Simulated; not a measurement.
# NiTe: the cost of one run

Computed with an electronic-structure code (DFT LDA+U (U_eff = 6 eV on Ni d), plane waves, PAW, unless a step's input says otherwise).

1 further run of the same task is left out (it didn't finish). Runs told in other sessions of the task aren't counted.

### 1 The system as given

Symmetry: P-6m2, No. 187, hexagonal system. Conventional cell: a = 3.808 Å, b = 3.808 Å, c = 3.717 Å, α = 90.00°, β = 90.00°, γ = 120.00°. Ni (site symmetry -6m2) has 6 Te at 2.88 Å in its first shell of neighbours. Te (site symmetry -6m2) has 6 Ni at 2.88 Å in its first shell of neighbours.

Coordinates:

```
Ni Te
1.0
     3.80840    0.00000    0.00000
    -1.90420    3.29817    0.00000
     0.00000    0.00000    3.71681
Ni Te
1 1
Direct
  0.00000 0.00000 0.00000
  0.66667 0.33333 0.50000
```

An earlier series on this cell reached its lowest free state from «ferromagnetic start, free, default search», perhaps among other starts.

### 2 No spin polarisation

Input file input.yaml:

```yaml
crystal:
  lattice:
    - [3.80839897, 0.0, 0.0]
    - [-1.90419949, 3.29817026, 0.0]
    - [0.0, 0.0, 3.71680871]
  atoms:
    - { symbol: Ni, position: [0.0, 0.0, 0.0] }
    - { symbol: Te, position: [0.6666666667, 0.3333333333, 0.5] }
basis:
  ecutwfc: 420
  ecutrho_ratio: 4
kpoints:
  mp_grid: { grid: [6, 6, 5] }
hamiltonian:
  xc: lda
  hubbard: { sites: [{ site: 0, l: d, u_eff: 6.0 }] }
scf:
  occupations: { method: gaussian, width: 0.05 }
  lower_state_search: "off"
  max_iter: 150
output:
  forces: true
  stress: true
  eigenvalues: true
  populations: true
  hubbard: { sites: [{ site: 0, l: d }] }
```

Run with:

```console
> dft run input.yaml --threads 2 --pin off --max-ram 3072MiB --backend cpu --events-out ev --progress --plain --runs-dir out
```

Q: Estimate wall time and peak memory on 2 threads of Intel Xeon 6975P-C (Granite Rapids), shared host.

About 1.6 s, with a peak of 0.37 GiB.
